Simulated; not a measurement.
# B31N32 (B vacancy in hexagonal BN, charge -1, 64-site cell): the cost of one run

Computed with an electronic-structure code (DFT PBE, scalar-relativistic, plane waves, PAW, and further levels as typed in the inputs, unless a step's input says otherwise).

## Step 1: The system as given

The structure is hexagonal, space group P-6m2 (No. 187). Conventional cell: a = 9.993 Å, b = 9.993 Å, c = 6.636 Å, α = 90.00°, β = 90.00°, γ = 120.00°. N (site symmetry mm2) has 2 B at 1.44 Å as nearest neighbours. B (site symmetry m) has 3 N at 1.44 Å as nearest neighbours. Around N (site symmetry mm2) lie 3 B at 1.44 Å. N (site symmetry -6m2) is surrounded by 3 B at 1.44 Å. Around B (site symmetry mm2) lie 3 N at 1.44 Å. Around N (site symmetry m) lie 3 B at 1.44 Å. Only part of the 19 independent sites is listed.

The input asks for a charge of -1 e on the cell.

Structure file:

```cif
data_structure
_symmetry_space_group_name_H-M 'P-6m2'
_symmetry_Int_Tables_number 187
_cell_length_a 9.9930
_cell_length_b 9.9930
_cell_length_c 6.6357
_cell_angle_alpha 90.000
_cell_angle_beta 90.000
_cell_angle_gamma 120.000
_cell_volume 573.86
loop_
_atom_site_label
_atom_site_type_symbol
_atom_site_symmetry_multiplicity
_atom_site_Wyckoff_symbol
_atom_site_fract_x
_atom_site_fract_y
_atom_site_fract_z
_atom_site_occupancy
N1 N 3 j 0.75000 0.25000 0.00000 1
B1 B 6 l 0.66667 0.58333 0.00000 1
N2 N 3 j 0.00000 0.50000 0.00000 1
N3 N 1 f 0.66667 0.33333 0.50000 1
B2 B 3 k 0.75000 0.25000 0.50000 1
N4 N 6 l 0.75000 0.75000 0.00000 1
N5 N 6 m 0.66667 0.58333 0.50000 1
B3 B 3 j 0.91667 0.83333 0.00000 1
B4 B 3 j 0.16667 0.58333 0.00000 1
B5 B 3 k 0.00000 0.50000 0.50000 1
B6 B 3 j 0.66667 0.83333 0.00000 1
B7 B 6 m 0.75000 0.75000 0.50000 1
N6 N 3 j 0.25000 0.50000 0.00000 1
N7 N 3 k 0.91667 0.83333 0.50000 1
N8 N 3 k 0.16667 0.58333 0.50000 1
N9 N 1 a 0.00000 0.00000 0.00000 1
N10 N 3 k 0.66667 0.83333 0.50000 1
B8 B 3 k 0.25000 0.50000 0.50000 1
B9 B 1 b 0.00000 0.00000 0.50000 1
```

## Step 2: Relaxing the atoms: B31N32 defect cell, moments +++, charge -1

File input.yaml:

```yaml
crystal:
  lattice:
    - [9.99296, 0.0, 0.0]
    - [-4.99648, 8.65415722, 0.0]
    - [0.0, 0.0, 6.6357]
  atoms:
    - { symbol: "N", position: [0.16666667, 0.08333333, 0.25], spin: 0.666667 }
    - { symbol: "N", position: [0.16666667, 0.33333333, 0.25], spin: 0.666667 }
    - { symbol: "N", position: [0.91666667, 0.08333333, 0.25], spin: 0.666666 }
    - { symbol: B, position: [0.08333333, 0.41666667, 0.25] }
    - { symbol: B, position: [0.08333333, 0.91666667, 0.25] }
    - { symbol: B, position: [0.33333333, 0.16666667, 0.25] }
    - { symbol: B, position: [0.33333333, 0.41666667, 0.25] }
    - { symbol: B, position: [0.83333333, 0.16666667, 0.25] }
    - { symbol: B, position: [0.83333333, 0.91666667, 0.25] }
    - { symbol: "N", position: [0.41666667, 0.33333333, 0.25] }
    - { symbol: "N", position: [0.91666667, 0.33333333, 0.25] }
    - { symbol: "N", position: [0.91666667, 0.83333333, 0.25] }
    - { symbol: "N", position: [0.08333333, 0.16666667, 0.75] }
    - { symbol: B, position: [0.16666667, 0.08333333, 0.75] }
    - { symbol: B, position: [0.16666667, 0.33333333, 0.75] }
    - { symbol: B, position: [0.91666667, 0.08333333, 0.75] }
    - { symbol: "N", position: [0.16666667, 0.58333333, 0.25] }
    - { symbol: "N", position: [0.16666667, 0.83333333, 0.25] }
    - { symbol: "N", position: [0.41666667, 0.08333333, 0.25] }
    - { symbol: "N", position: [0.41666667, 0.58333333, 0.25] }
    - { symbol: "N", position: [0.66666667, 0.08333333, 0.25] }
    - { symbol: "N", position: [0.66666667, 0.83333333, 0.25] }
    - { symbol: "N", position: [0.08333333, 0.41666667, 0.75] }
    - { symbol: "N", position: [0.08333333, 0.91666667, 0.75] }
    - { symbol: "N", position: [0.33333333, 0.16666667, 0.75] }
    - { symbol: "N", position: [0.33333333, 0.41666667, 0.75] }
    - { symbol: "N", position: [0.83333333, 0.16666667, 0.75] }
    - { symbol: "N", position: [0.83333333, 0.91666667, 0.75] }
    - { symbol: B, position: [0.33333333, 0.66666667, 0.25] }
    - { symbol: B, position: [0.33333333, 0.91666667, 0.25] }
    - { symbol: B, position: [0.58333333, 0.41666667, 0.25] }
    - { symbol: B, position: [0.58333333, 0.91666667, 0.25] }
    - { symbol: B, position: [0.83333333, 0.41666667, 0.25] }
    - { symbol: B, position: [0.83333333, 0.66666667, 0.25] }
    - { symbol: B, position: [0.41666667, 0.33333333, 0.75] }
    - { symbol: B, position: [0.91666667, 0.33333333, 0.75] }
    - { symbol: B, position: [0.91666667, 0.83333333, 0.75] }
    - { symbol: B, position: [0.08333333, 0.66666667, 0.25] }
    - { symbol: B, position: [0.58333333, 0.16666667, 0.25] }
    - { symbol: B, position: [0.58333333, 0.66666667, 0.25] }
    - { symbol: B, position: [0.16666667, 0.58333333, 0.75] }
    - { symbol: B, position: [0.16666667, 0.83333333, 0.75] }
    - { symbol: B, position: [0.41666667, 0.08333333, 0.75] }
    - { symbol: B, position: [0.41666667, 0.58333333, 0.75] }
    - { symbol: B, position: [0.66666667, 0.08333333, 0.75] }
    - { symbol: B, position: [0.66666667, 0.83333333, 0.75] }
    - { symbol: "N", position: [0.66666667, 0.33333333, 0.25] }
    - { symbol: "N", position: [0.66666667, 0.58333333, 0.25] }
    - { symbol: "N", position: [0.91666667, 0.58333333, 0.25] }
    - { symbol: "N", position: [0.33333333, 0.66666667, 0.75] }
    - { symbol: "N", position: [0.33333333, 0.91666667, 0.75] }
    - { symbol: "N", position: [0.58333333, 0.41666667, 0.75] }
    - { symbol: "N", position: [0.58333333, 0.91666667, 0.75] }
    - { symbol: "N", position: [0.83333333, 0.41666667, 0.75] }
    - { symbol: "N", position: [0.83333333, 0.66666667, 0.75] }
    - { symbol: "N", position: [0.41666667, 0.83333333, 0.25] }
    - { symbol: "N", position: [0.08333333, 0.66666667, 0.75] }
    - { symbol: "N", position: [0.58333333, 0.16666667, 0.75] }
    - { symbol: "N", position: [0.58333333, 0.66666667, 0.75] }
    - { symbol: B, position: [0.66666667, 0.33333333, 0.75] }
    - { symbol: B, position: [0.66666667, 0.58333333, 0.75] }
    - { symbol: B, position: [0.91666667, 0.58333333, 0.75] }
    - { symbol: B, position: [0.41666667, 0.83333333, 0.75] }
magnetization:
  spin_polarized: true
total_charge: -1
scf:
  occupations: { method: explicit, values: { up: [[1, 1, 1]], down: [[1, 0, 0]] } }
  n_extra_bands: 6
output:
  forces: true
  stress: false
  eigenvalues: true
  efg: { quadrupole_moments_barn: { "N": 0.02044 } }
kpoints:
  mp_grid: { grid: [1, 1, 1] }
hamiltonian:
  xc: pbe
relax:
  f_tol: 0.01
  max_steps: 60
```

Run with:

```sh
$ dft run input.yaml --threads 8 --pin off --max-ram 20480MiB --backend cpu --events-out ev --progress --plain --runs-dir out
```

Q: Estimate wall time and peak memory on 8 threads of AMD EPYC 9R45 (Zen 5), shared host.

About 6.8 s, with a peak of 0.95 GiB.
